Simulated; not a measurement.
# BeMo3: one candidate structure, part 3 of 3

Aim: relax BeMo3 from this start, Ni3Sn (D0_19) type (P6_3/mmc, No. 194), and see where it ends.

DFT PBE, scalar-relativistic, plane waves, PAW. Earlier steps stand in the parts before.

### Step 4. Relaxing cell and atoms

input.yaml reads:

```yaml
crystal:
  lattice:
    - [5.406307814, 0.0, 0.0]
    - [-2.703153907, 4.6819999076, 0.0]
    - [0.0, 0.0, 4.530190111]
  atoms:
    - { symbol: Be, position: [0.3333333333, 0.6666666667, 0.25] }
    - { symbol: Be, position: [0.6666666667, 0.3333333333, 0.75] }
    - { symbol: Mo, position: [0.8366871199, 0.6733742398, 0.25] }
    - { symbol: Mo, position: [0.1633128801, 0.8366871199, 0.75] }
    - { symbol: Mo, position: [0.3266257602, 0.1633128801, 0.25] }
    - { symbol: Mo, position: [0.1633128801, 0.3266257602, 0.75] }
    - { symbol: Mo, position: [0.8366871199, 0.1633128801, 0.25] }
    - { symbol: Mo, position: [0.6733742398, 0.8366871199, 0.75] }
basis:
  ecutwfc: 420
kpoints:
  mp_grid: { grid: [12, 12, 8] }
hamiltonian:
  xc: pbe
scf:
  occupations: { method: gaussian, width: 0.1 }
output:
  forces: true
  stress: true
  eigenvalues: true
relax:
  adjacent_minimum: "off"
  f_tol: 0.01
  max_steps: 80
  cell: { stress_tol: 0.05 }
```

Started as:

```bash
> dft run input.yaml --threads 1 --pin off --max-ram 2560MiB --backend cpu --events-out ev --progress --plain --runs-dir out
```

The program printed:

```text
Warning: RAYON_NUM_THREADS=1 ignored (pool sized by the plan → 1); use --threads N
Engine: dft, x86_64-unknown-linux-gnu
Pseudopotentials: kind: paw
Pseudopotential: Be, paw, valence charge 2, recommended cutoff 420 eV (normal), Be.paw
Pseudopotential: Mo, paw, valence charge 14, recommended cutoff 420 eV (normal), Mo.paw
Functional definition: PBE
  parameter kappa = 0.804
  parameter beta = 0.06672455060314922
  exchange = pbe_x(kappa = kappa, mu = beta*pi^2/3)
  correlation = pbe_c(beta = beta)
Crystal: 8 atoms, lattice volume = 114.670 Å³
Basis set: ecut = 420 eV, 2217 PW (Γ), exchange–correlation on 80×80×64 points (8 copies of the dense FFT grid, shifted against one another)
Bands: 53, of which v1, the nominal top of the filled ones, is band 44 counted from 1 (43 counted from 0)
Symmetry: 24 space group operations
Space group: P63/mmc (ITA 194), of the structure as read, at distance tolerance 4.9e-5 Å
k-points: 95 of 1152
Non-local potential: Be, projectors of the file, l = 0: 2, l = 1: 2, l = 2: 1
Non-local potential: Mo, projectors of the file, l = 0: 3, l = 1: 2, l = 2: 2, l = 3: 1
PAW form: soft (Blöchl's): semilocal exchange-correlation on the pseudo side does not see the compensation charge
PAW one-centre angular grid: Be, 110 points (default); XC on 64 Gauss nodes
PAW one-centre angular grid: Mo, 590 points (default); XC on 64 Gauss nodes
Initial density: superposition of atomic densities (neutral atoms: chi_scale 0, normalization atom), corrected by the library's trained network
Initial wavefunctions: pseudopotential atomic-orbital guess
Functional: x = pbe(κ = 0.804, μ = 0.2195149727645171), c = pbe(β = 0.06672455060314922)
SCF iter   1: F=—  HF=-29920.218488 eV  |F-HF|=—  |Δ(HF+E_count)|=         —  Δρ=9.12e-3  dr2=1.38e-1  ethr=1.77e-3  ⟨swp⟩=5.8  Hψ=17381  notcnv=0
preconditioner: auto → Kerker (q_TF=auto, 2.611 Å⁻¹)  [metal: Δε(μ)=0.001 eV  Ē_g=4.133 eV  σ=0.100 eV  W_gap=0.00  n_scr=26 (ndim 8)  ℏωp=21.9 eV  f_vac=0.000  D(μ)=4.79/eV (n_scr^D=44)]
SCF iter   2: F=—  HF=-29920.198184 eV  |F-HF|=—  |Δ(HF+E_count)|=   2.03e-2  Δρ=4.98e-3  dr2=4.72e-2  ethr=1.56e-4  ⟨swp⟩=1.0  Hψ=5797  notcnv=0
SCF iter   3: F=—  HF=-29920.187889 eV  |F-HF|=—  |Δ(HF+E_count)|=   1.03e-2  Δρ=6.17e-4  dr2=3.95e-4  ethr=5.37e-5  ⟨swp⟩=2.0  Hψ=6605  notcnv=0
SCF iter   4: F=—  HF=-29920.187821 eV  |F-HF|=—  |Δ(HF+E_count)|=   6.81e-5  Δρ=1.71e-4  dr2=3.30e-5  ethr=4.48e-7  ⟨swp⟩=2.5  Hψ=7737  notcnv=0
SCF iter   5: F=—  HF=-29920.187803 eV  |F-HF|=—  |Δ(HF+E_count)|=   1.80e-5  Δρ=3.47e-5  dr2=1.14e-6  ethr=3.75e-8  ⟨swp⟩=2.3  Hψ=6250  notcnv=0
SCF iter   6: F=-29920.187803 eV  HF=-29920.187803 eV  |F-HF|=2.84e-9  |Δ(HF+E_count)|=   1.10e-7  Δρ=5.51e-6  dr2=2.57e-8  ethr=1.14e-10  ⟨swp⟩=9.1  Hψ=20663  notcnv=0
SCF 1 converged in 6 iterations: F = -29920.187803 eV  dr2 = 2.57e-8
relax step   1: F+E_penalty+E_count = -29920.18780303 eV  Δ(F+E_penalty+E_count) = +0.000e0 eV  max|allowed force component| = 2.508e-1 eV/Å  Δτ_max = 0.0000 Å  P = +0.248 GPa  Ω = 114.670 Å³  (6 SCF iters, dr2 threshold 1.00e-7 eV, accepted)
Crystal: 8 atoms, lattice volume = 114.414 Å³
Initial density: handed on by an earlier stage of this run
Initial wavefunctions: those handed on with the density
iter 1 solved again at ethr=1.98e-5 eV; its pass at ethr=3.10e-3 eV (dr2=1.74e-2 eV) is discarded
SCF iter   1: F=—  HF=-29920.197085 eV  |F-HF|=—  |Δ(HF+E_count)|=         —  Δρ=3.19e-3  dr2=1.76e-2  ethr=1.98e-5  ⟨swp⟩=2.1  Hψ=18447  notcnv=0
preconditioner: auto → Kerker (q_TF=auto, 2.612 Å⁻¹)  [metal: Δε(μ)=0.007 eV  Ē_g=4.121 eV  σ=0.100 eV  W_gap=0.04  n_scr=26 (ndim 8)  ℏωp=22.0 eV  f_vac=0.000  D(μ)=5.08/eV (n_scr^D=46)]
SCF iter   2: F=—  HF=-29920.195243 eV  |F-HF|=—  |Δ(HF+E_count)|=   1.84e-3  Δρ=1.84e-3  dr2=6.81e-3  ethr=1.98e-5  ⟨swp⟩=1.0  Hψ=5037  notcnv=0
SCF iter   3: F=—  HF=-29920.194109 eV  |F-HF|=—  |Δ(HF+E_count)|=   1.13e-3  Δρ=2.02e-4  dr2=2.53e-5  ethr=7.74e-6  ⟨swp⟩=2.0  Hψ=6915  notcnv=0
SCF iter   4: F=—  HF=-29920.194096 eV  |F-HF|=—  |Δ(HF+E_count)|=   1.33e-5  Δρ=4.79e-5  dr2=4.37e-6  ethr=2.87e-8  ⟨swp⟩=2.2  Hψ=7673  notcnv=0
iter 5 did not close the SCF: its close was put off for the readings that it lacked (scf_convergence_deferred on its scf_iter line)
SCF iter   5: F=-29920.194095 eV  HF=-29920.194095 eV  |F-HF|=1.10e-8  |Δ(HF+E_count)|=   7.26e-7  Δρ=1.03e-5  dr2=8.62e-8  ethr=4.97e-9  ⟨swp⟩=2.0  Hψ=6917  notcnv=0
SCF iter   6: F=-29920.194095 eV  HF=-29920.194095 eV  |F-HF|=4.33e-10  |Δ(HF+E_count)|=  2.40e-10  Δρ=1.88e-6  dr2=2.91e-9  ethr=9.79e-11  ⟨swp⟩=1.8  Hψ=14848  notcnv=0
SCF 2 converged in 6 iterations: F = -29920.194095 eV  dr2 = 2.91e-9
relax step   2: F+E_penalty+E_count = -29920.19409511 eV  Δ(F+E_penalty+E_count) = -6.292e-3 eV  max|allowed force component| = 1.201e-1 eV/Å  Δτ_max = 0.0167 Å  P = -0.038 GPa  Ω = 114.414 Å³  energy of the carried Pulay correction = +6.811e-5 eV  (6 SCF iters, dr2 threshold 8.00e-7 eV, accepted)
Crystal: 8 atoms, lattice volume = 114.547 Å³
iter 1 solved again at ethr=2.32e-6 eV; its pass at ethr=3.10e-3 eV (dr2=2.04e-3 eV) is discarded
SCF iter   1: F=—  HF=-29920.196461 eV  |F-HF|=—  |Δ(HF+E_count)|=         —  Δρ=1.06e-3  dr2=2.08e-3  ethr=2.32e-6  ⟨swp⟩=2.5  Hψ=19810  notcnv=0
preconditioner: auto → Kerker (q_TF=auto, 2.611 Å⁻¹)  [metal: Δε(μ)=0.019 eV  Ē_g=4.119 eV  σ=0.100 eV  W_gap=0.11  n_scr=26 (ndim 8)  ℏωp=21.9 eV  f_vac=0.000  D(μ)=5.00/eV (n_scr^D=46)]
SCF iter   2: F=—  HF=-29920.196241 eV  |F-HF|=—  |Δ(HF+E_count)|=   2.19e-4  Δρ=6.07e-4  dr2=7.58e-4  ethr=2.32e-6  ⟨swp⟩=1.1  Hψ=5043  notcnv=0
SCF iter   3: F=—  HF=-29920.196092 eV  |F-HF|=—  |Δ(HF+E_count)|=   1.49e-4  Δρ=6.38e-5  dr2=5.98e-6  ethr=8.62e-7  ⟨swp⟩=2.0  Hψ=6903  notcnv=0
iter 4 did not close the SCF: its close was put off for the readings that it lacked (scf_convergence_deferred on its scf_iter line)
SCF iter   4: F=-29920.196091 eV  HF=-29920.196091 eV  |F-HF|=4.38e-8  |Δ(HF+E_count)|=   1.56e-6  Δρ=1.57e-5  dr2=1.96e-7  ethr=6.79e-9  ⟨swp⟩=2.0  Hψ=6946  notcnv=0
iter 5 did not close the SCF: its close was put off for the readings that it lacked (scf_convergence_deferred on its scf_iter line)
SCF iter   5: F=-29920.196091 eV  HF=-29920.196091 eV  |F-HF|=1.24e-9  |Δ(HF+E_count)|=   2.40e-8  Δρ=3.15e-6  dr2=8.71e-9  ethr=2.22e-10  ⟨swp⟩=2.5  Hψ=7721  notcnv=0
SCF iter   6: F=-29920.196091 eV  HF=-29920.196091 eV  |F-HF|=1.02e-10  |Δ(HF+E_count)|=  4.15e-10  Δρ=4.39e-7  dr2=2.26e-10  ethr=9.89e-12  ⟨swp⟩=1.1  Hψ=12875  notcnv=0
SCF 3 converged in 6 iterations: F = -29920.196091 eV  dr2 = 2.26e-10
relax step   3: F+E_penalty+E_count = -29920.19609079 eV  Δ(F+E_penalty+E_count) = -1.996e-3 eV  max|allowed force component| = 2.563e-3 eV/Å  Δτ_max = 0.0055 Å  P = -0.060 GPa  Ω = 114.547 Å³  energy of the carried Pulay correction = +3.261e-5 eV  (6 SCF iters, dr2 threshold 8.00e-7 eV, accepted)
Crystal: 8 atoms, lattice volume = 114.489 Å³
iter 1 solved again at ethr=2.55e-9 eV; its pass at ethr=3.10e-3 eV (dr2=2.25e-6 eV) is discarded
SCF iter   1: F=—  HF=-29920.196124 eV  |F-HF|=—  |Δ(HF+E_count)|=         —  Δρ=3.96e-5  dr2=2.39e-6  ethr=2.55e-9  ⟨swp⟩=2.3  Hψ=22099  notcnv=0
preconditioner: auto → Kerker (q_TF=auto, 2.611 Å⁻¹)  [metal: Δε(μ)=0.018 eV  Ē_g=4.122 eV  σ=0.100 eV  W_gap=0.10  n_scr=26 (ndim 8)  ℏωp=21.9 eV  f_vac=0.000  D(μ)=5.02/eV (n_scr^D=46)]
SCF iter   2: F=—  HF=-29920.196108 eV  |F-HF|=—  |Δ(HF+E_count)|=   1.54e-5  Δρ=2.37e-5  dr2=8.17e-7  ethr=2.55e-9  ⟨swp⟩=2.0  Hψ=5906  notcnv=0
SCF iter   3: F=—  HF=-29920.196108 eV  |F-HF|=—  |Δ(HF+E_count)|=   1.88e-7  Δρ=2.65e-6  dr2=1.17e-8  ethr=9.29e-10  ⟨swp⟩=2.0  Hψ=6924  notcnv=0
iter 4 did not close the SCF: its close was put off for the readings that it lacked (scf_convergence_deferred on its scf_iter line)
SCF iter   4: F=-29920.196108 eV  HF=-29920.196108 eV  |F-HF|=2.55e-10  |Δ(HF+E_count)|=   3.76e-9  Δρ=8.62e-7  dr2=6.66e-10  ethr=1.33e-11  ⟨swp⟩=2.0  Hψ=6914  notcnv=0
iter 5 did not close the SCF: its close was put off for the readings that it lacked (scf_convergence_deferred on its scf_iter line)
SCF iter   5: F=-29920.196108 eV  HF=-29920.196108 eV  |F-HF|=1.46e-11  |Δ(HF+E_count)|=  1.67e-10  Δρ=1.44e-7  dr2=1.89e-11  ethr=1.00e-12  ⟨swp⟩=2.0  Hψ=6648  notcnv=0
SCF iter   6: F=-29920.196108 eV  HF=-29920.196108 eV  |F-HF|=0.00e0  |Δ(HF+E_count)|=  7.28e-12  Δρ=2.51e-8  dr2=7.63e-13  ethr=1.00e-12  ⟨swp⟩=1.0  Hψ=10450  notcnv=0
SCF 4 converged in 6 iterations: F = -29920.196108 eV  dr2 = 7.63e-13
relax step   4: F+E_penalty+E_count = -29920.19610825 eV  Δ(F+E_penalty+E_count) = -1.746e-5 eV  max|allowed force component| = 1.327e-3 eV/Å  Δτ_max = 0.0001 Å  P = +0.052 GPa  Ω = 114.489 Å³  energy of the carried Pulay correction = +4.805e-5 eV  (6 SCF iters, dr2 threshold 1.10e-8 eV, accepted)
Crystal: 8 atoms, lattice volume = 114.516 Å³
iter 1 solved again at ethr=5.82e-10 eV; its pass at ethr=3.10e-3 eV (dr2=5.12e-7 eV) is discarded
SCF iter   1: F=—  HF=-29920.196120 eV  |F-HF|=—  |Δ(HF+E_count)|=         —  Δρ=1.79e-5  dr2=5.13e-7  ethr=5.82e-10  ⟨swp⟩=2.2  Hψ=21555  notcnv=0
preconditioner: auto → Kerker (q_TF=auto, 2.611 Å⁻¹)  [metal: Δε(μ)=0.018 eV  Ē_g=4.121 eV  σ=0.100 eV  W_gap=0.10  n_scr=26 (ndim 8)  ℏωp=21.9 eV  f_vac=0.000  D(μ)=5.02/eV (n_scr^D=46)]
SCF iter   2: F=—  HF=-29920.196106 eV  |F-HF|=—  |Δ(HF+E_count)|=   1.49e-5  Δρ=1.08e-5  dr2=1.82e-7  ethr=5.82e-10  ⟨swp⟩=2.0  Hψ=5613  notcnv=0
iter 3 did not close the SCF: its close was put off for the readings that it lacked (scf_convergence_deferred on its scf_iter line)
SCF iter   3: F=-29920.196106 eV  HF=-29920.196106 eV  |F-HF|=8.84e-10  |Δ(HF+E_count)|=   4.37e-8  Δρ=1.07e-6  dr2=1.53e-9  ethr=2.07e-10  ⟨swp⟩=2.0  Hψ=6925  notcnv=0
iter 4 did not close the SCF: its close was put off for the readings that it lacked (scf_convergence_deferred on its scf_iter line)
SCF iter   4: F=-29920.196106 eV  HF=-29920.196106 eV  |F-HF|=2.18e-11  |Δ(HF+E_count)|=  5.46e-10  Δρ=3.29e-7  dr2=9.37e-11  ethr=1.74e-12  ⟨swp⟩=2.0  Hψ=6829  notcnv=0
iter 5 did not close the SCF: its close was put off for the readings that it lacked (scf_convergence_deferred on its scf_iter line)
SCF iter   5: F=-29920.196106 eV  HF=-29920.196106 eV  |F-HF|=0.00e0  |Δ(HF+E_count)|=  2.18e-11  Δρ=5.69e-8  dr2=3.33e-12  ethr=1.00e-12  ⟨swp⟩=1.0  Hψ=5035  notcnv=0
iter 6 did not close the SCF: its close was put off for the readings that it lacked (scf_convergence_deferred on its scf_iter line)
SCF iter   6: F=-29920.196106 eV  HF=-29920.196106 eV  |F-HF|=0.00e0  |Δ(HF+E_count)|=  7.28e-12  Δρ=1.29e-8  dr2=1.81e-13  ethr=1.00e-12  ⟨swp⟩=1.0  Hψ=5035  notcnv=0
SCF iter   7: F=-29920.196106 eV  HF=-29920.196106 eV  |F-HF|=0.00e0  |Δ(HF+E_count)|=  1.46e-11  Δρ=3.14e-9  dr2=1.07e-14  ethr=1.00e-12  ⟨swp⟩=1.0  Hψ=10450  notcnv=0
SCF 5 converged in 7 iterations: F = -29920.196106 eV  dr2 = 1.07e-14
relax step   5: F+E_penalty+E_count = -29920.19610556 eV  Δ(F+E_penalty+E_count) = +2.682e-6 eV  max|allowed force component| = 1.390e-5 eV/Å  Δτ_max = 0.0000 Å  P = +0.000 GPa  Ω = 114.516 Å³  energy of the carried Pulay correction = +4.080e-5 eV  (7 SCF iters, dr2 threshold 8.84e-9 eV, accepted)
Initial wavefunctions: pseudopotential atomic-orbital guess (no wavefunctions were taken with the density)
iter 1 solved again at ethr=1.72e-7 eV; its pass at ethr=3.10e-3 eV (dr2=1.52e-4 eV) is discarded
SCF iter   1: F=—  HF=-29920.196076 eV  |F-HF|=—  |Δ(HF+E_count)|=         —  Δρ=3.31e-6  dr2=1.70e-9  ethr=1.72e-7  ⟨swp⟩=3.1  Hψ=29372  notcnv=0
eigensolver tolerance schedule: the retry pair's looser diagonalisation over-reported the residual by 89280.08 of it (diagonalisation noise at an unbounded share of the residual, at the tolerance the schedule requests for it); recorded, not acted on — ethr = c·dr2/N_el stays at c = 1.0e-1
SCF iter   2: F=—  HF=-29920.196062 eV  |F-HF|=—  |Δ(HF+E_count)|=   1.35e-5  Δρ=1.49e-6  dr2=3.85e-10  ethr=1.93e-12  ⟨swp⟩=3.2  Hψ=12815  notcnv=0
iter 3 did not close the SCF: its close was put off for the readings that it lacked (scf_convergence_deferred on its scf_iter line)
SCF iter   3: F=-29920.196062 eV  HF=-29920.196062 eV  |F-HF|=7.28e-12  |Δ(HF+E_count)|=  1.82e-10  Δρ=3.06e-7  dr2=2.04e-11  ethr=1.00e-12  ⟨swp⟩=2.0  Hψ=9209  notcnv=0
iter 4 did not close the SCF: its close was put off for the readings that it lacked (scf_convergence_deferred on its scf_iter line)
SCF iter   4: F=-29920.196062 eV  HF=-29920.196062 eV  |F-HF|=0.00e0  |Δ(HF+E_count)|=    0.00e0  Δρ=1.08e-7  dr2=3.59e-12  ethr=1.00e-12  ⟨swp⟩=1.0  Hψ=5035  notcnv=0
iter 5 did not close the SCF: its close was put off for the readings that it lacked (scf_convergence_deferred on its scf_iter line)
SCF iter   5: F=-29920.196062 eV  HF=-29920.196062 eV  |F-HF|=7.28e-12  |Δ(HF+E_count)|=  7.28e-12  Δρ=2.06e-8  dr2=1.24e-13  ethr=1.00e-12  ⟨swp⟩=1.0  Hψ=5035  notcnv=0
iter 6 did not close the SCF: its close was put off for the readings that it lacked (scf_convergence_deferred on its scf_iter line)
SCF iter   6: F=-29920.196062 eV  HF=-29920.196062 eV  |F-HF|=0.00e0  |Δ(HF+E_count)|=  1.46e-11  Δρ=3.62e-9  dr2=4.06e-15  ethr=1.00e-12  ⟨swp⟩=1.0  Hψ=5035  notcnv=0
SCF iter   7: F=-29920.196062 eV  HF=-29920.196062 eV  |F-HF|=7.28e-12  |Δ(HF+E_count)|=    0.00e0  Δρ=1.21e-9  dr2=5.23e-16  ethr=1.00e-12  ⟨swp⟩=1.2  Hψ=10678  notcnv=0
SCF 6 converged in 7 iterations: F = -29920.196062 eV  dr2 = 5.23e-16
relax step   6: F+E_penalty+E_count = -29920.19606208 eV  Δ(F+E_penalty+E_count) = +4.348e-5 eV  max|allowed force component| = 1.034e-5 eV/Å  Δτ_max = 0.0000 Å  P = +0.000 GPa  Ω = 114.516 Å³  stress off target by 7.12e-4 GPa  SCF on the basis re-selected at this cell (its energy is not comparable with the rows above)  (7 SCF iters)
basis re-selected at this cell: Δ(F+E_penalty+E_count) = +4.348e-5 eV, ΔP = -0.000 GPa vs the last step (what re-selecting the basis moved, of the pressure what is left beyond the Pulay correction that the steps carried, after the strain that the cell walked since its last selection, with what the two solves' SCF thresholds leave and, on support functions, any second-order correction that the steps lacked; it is no measure of the basis error at this ecutwfc). This SCF's stress stands 7.12e-4 GPa from its target on what of the cell is left free (relax.cell.stress_tol is 5.00e-2 GPa) and its largest allowed force component is 1.03e-5 eV/Å (relax.f_tol is 1.00e-2 eV/Å): within both
SCF converged after 7 iterations
Free energy (F): -29920.196062 eV
Harris-Foulkes:  -29920.196062 eV  (|F-HF|=7.28e-12)
Internal energy: -29920.170960 eV  (E = F + TS)
E sigma→0 (E₀):  -29920.183511 eV
Entropy (-TS):   -0.025102 eV (-3.138 meV/atom)
Fermi energy:    17.864538 eV
--- Per-component energies (eV) ---
  E_band       = -505.157203
  E_kinetic    = 2688.264434
  E_local      = -5925.766481  (includes V_loc(G=0)·N_el)
  E_nonlocal   = 869.646128
  E_hartree    = 2072.787131
  E_xc         = -1139.320323
  E_vxc        = -1414.196493  (∫ρ·V_xc dr)
  E_paw        = -19328.159460  (= ΣΔE_a)
  E_vpaw       = -868.679311  (= ΣTr[D̂ρ^β])
  E_aug_tail   = 0.000257  (compensation charges beyond the density's cutoff)
  E_ewald      = -9157.622646
  E_smearing   = -0.025102  (= −TS)
  E_closure    = -0.000000  (closes the sum)
  Σ components = -29920.196062   (vs F -29920.196062, Δ=0.00e0)
--- Forces (eV/Å), atoms counted from 1 ---
  atom   1  Be    -0.00000000    -0.00000000    -0.00000000
  atom   2  Be     0.00000000     0.00000000     0.00000000
  atom   3  Mo     0.00000000     0.00001034    -0.00000000
  atom   4  Mo    -0.00000896     0.00000517    -0.00000000
  atom   5  Mo    -0.00000896    -0.00000517     0.00000000
  atom   6  Mo    -0.00000000    -0.00001034     0.00000000
  atom   7  Mo     0.00000896    -0.00000517     0.00000000
  atom   8  Mo     0.00000896     0.00000517    -0.00000000
  max |Σ_I F_I| component: 3.01e-17 eV/Å
--- Stress (GPa, compression-positive) ---
       -0.000172       0.000000       0.000000
        0.000000      -0.000172       0.000000
        0.000000       0.000000       0.000712
  P = ⅓ Tr σ = 0.0001 GPa (0.001 kbar)
--- Band table (eV; the first three rows and the last of 95) ---
  k-point 0: bands = ["-42.9036", "-42.6830", "-42.6546", "-42.6546", "-42.5479", "-42.5479", "-17.7502", "-17.4696", "-17.4686", "-17.2020", "-17.2020", "-17.1160", "-17.1160", "-16.9792", "-16.9792", "-16.6443", "-16.4051", "-16.4051", "-16.2817", "-16.2602", "-16.2389", "-16.2389", "-16.2281", "-16.2281", "10.5153", "12.5327", "12.9564", "13.2634", "13.8824", "14.2338", "14.2338", "14.5941", "14.5941", "15.2745", "15.2745", "16.2204", "16.3783", "16.3783", "17.0658", "17.1206", "17.1951", "17.1951", "17.4812", "17.4812", "18.0742", "19.5221", "19.5221", "19.7471", "19.7471", "20.2915", "20.2915", "20.5188", "20.5188"]
  k-point 1: bands = ["-42.8953", "-42.6915", "-42.6505", "-42.6505", "-42.5520", "-42.5520", "-17.7451", "-17.5452", "-17.3594", "-17.2615", "-17.2615", "-17.1452", "-17.1452", "-16.8918", "-16.8918", "-16.6309", "-16.4033", "-16.4033", "-16.3026", "-16.2959", "-16.2398", "-16.2398", "-16.2247", "-16.2247", "10.6607", "12.2207", "13.2008", "13.4792", "13.8274", "14.3016", "14.3016", "14.4391", "14.4391", "15.4777", "15.4777", "15.7033", "15.9159", "15.9159", "17.2651", "17.4820", "17.4820", "17.7513", "17.7572", "17.7656", "17.7656", "19.4935", "19.4935", "19.5554", "19.5554", "20.3184", "20.3184", "20.4305", "20.4305"]
  k-point 2: bands = ["-42.8718", "-42.7158", "-42.6390", "-42.6390", "-42.5636", "-42.5636", "-17.7302", "-17.5995", "-17.3357", "-17.3357", "-17.2160", "-17.2160", "-17.2088", "-16.7394", "-16.7394", "-16.5926", "-16.4227", "-16.4049", "-16.4049", "-16.3362", "-16.2417", "-16.2417", "-16.2211", "-16.2211", "11.0712", "11.9803", "12.9951", "13.5998", "14.2592", "14.2592", "14.3674", "14.4765", "14.4765", "15.2220", "15.3495", "15.3495", "15.7040", "15.7040", "17.0225", "17.5883", "17.5883", "17.6911", "18.5845", "18.5845", "18.6778", "19.2616", "19.2616", "19.3483", "19.3483", "19.7577", "20.2033", "20.2033", "20.4054"]
  k-point 94: bands = ["-42.7129", "-42.7129", "-42.6845", "-42.6845", "-42.6015", "-42.6015", "-17.2729", "-17.2729", "-17.2611", "-17.2611", "-17.2402", "-17.2402", "-16.7979", "-16.7979", "-16.7477", "-16.7477", "-16.5818", "-16.5818", "-16.5343", "-16.5343", "-16.3688", "-16.3688", "-16.3648", "-16.3648", "13.3945", "13.3945", "13.6023", "13.6023", "14.2827", "14.2827", "14.8442", "14.8442", "15.5175", "15.5175", "15.5950", "15.5950", "15.7241", "15.7241", "15.9090", "15.9090", "16.5826", "16.5826", "17.8210", "17.8210", "17.9329", "17.9329", "19.0109", "19.0109", "19.1544", "19.1544", "20.4870", "20.4870", "20.5302"]
--- Relaxed structure (5 steps of the walk, 5 accepted, 1 SCFs on fresh bases) ---
  F+E_penalty+E_count = -29920.19606208 eV   max|allowed force component| = 1.034e-5 eV/Å   (the final SCF, on the basis selected at the relaxed cell)
  cell:  # Å, volume = 114.5164 Å³
    - [5.40460137379382, 0.0, 0.0]
    - [-2.70230068689691, 4.680522087033725, 0.0]
    - [0.0, 0.0, 4.526992189798959]
  atoms:
    - { symbol: Be, position: [0.3333333333333333, 0.6666666666666667, 0.25] }
    - { symbol: Be, position: [0.6666666666666667, 0.3333333333333333, 0.7500000000000001] }
    - { symbol: Mo, position: [0.8354921903085881, 0.6709843806171762, 0.25] }
    - { symbol: Mo, position: [0.16450780969141188, 0.8354921903085882, 0.7500000000000001] }
    - { symbol: Mo, position: [0.3290156193828237, 0.1645078096914118, 0.25] }
    - { symbol: Mo, position: [0.1645078096914118, 0.3290156193828236, 0.7500000000000001] }
    - { symbol: Mo, position: [0.8354921903085881, 0.1645078096914118, 0.25] }
    - { symbol: Mo, position: [0.6709843806171765, 0.8354921903085882, 0.7500000000000001] }
```

Run time: 86 s. Hardware: 1 thread of Intel Xeon 6975P-C (Granite Rapids), shared host; peak memory 0.71 GiB.

Relaxation path:

| step | E - E(step 1) (eV/cell) | largest force component (eV/Å) | pressure (GPa) | volume (Å³) |
| --- | --- | --- | --- | --- |
| 1 | 0.0000 | 0.2508 | 0.25 | 114.67 |
| 2 | -0.0063 | 0.1201 | -0.04 | 114.41 |
| 3 | -0.0083 | 0.0026 | -0.06 | 114.55 |
| 4 | -0.0083 | 0.0013 | 0.05 | 114.49 |
| 5 | -0.0083 | 0.0000 | 0.00 | 114.52 |
| 6 | -0.0083 | 0.0000 | 0.00 | 114.52 |

Step 1 is the start. Step 6 repeats the geometry before it on a plane-wave basis chosen anew for that cell, so its energy need not be comparable with the rows above.

|  | before | after | change |
| --- | --- | --- | --- |
| a (Å) | 5.406 | 5.405 | 0.0 % |
| b (Å) | 5.406 | 5.405 | 0.0 % |
| c (Å) | 4.530 | 4.527 | -0.1 % |
| volume (Å³/atom) | 14.33 | 14.31 | -0.1 % |
| shortest distance (Å) | 2.649 | 2.667 | +0.7 % |
| space group (0.01 Å) | P6_3/mmc | P6_3/mmc | same |

Forces and stress were held to the start's 24 operations: a distortion of lower symmetry was not tested.

### Step 5. Results

The summary covers parts 1 to 3. Changes of volume or cell count from the first structure of part 1.

Formation energies count from the elements, computed with the same settings in runs not shown here.

| quantity | value |
| --- | --- |
| cell | a = 5.405 Å, b = 5.405 Å, c = 4.527 Å, α = 90.00°, β = 90.00°, γ = 120.00° |
| space group | P6_3/mmc (No. 194) |
| volume | 14.31 Å³/atom |
| gap on the mesh | none (metal) |
| formation energy from the elements | +0.186 eV/atom |

**Reading.** The space group stayed P6_3/mmc, and from the first guess the volume went from 14.42 to 14.31 Å³/atom. The formation energy of +0.19 eV/atom is positive, so the elements lie lower than this structure; another structure of the compound can lie lower.
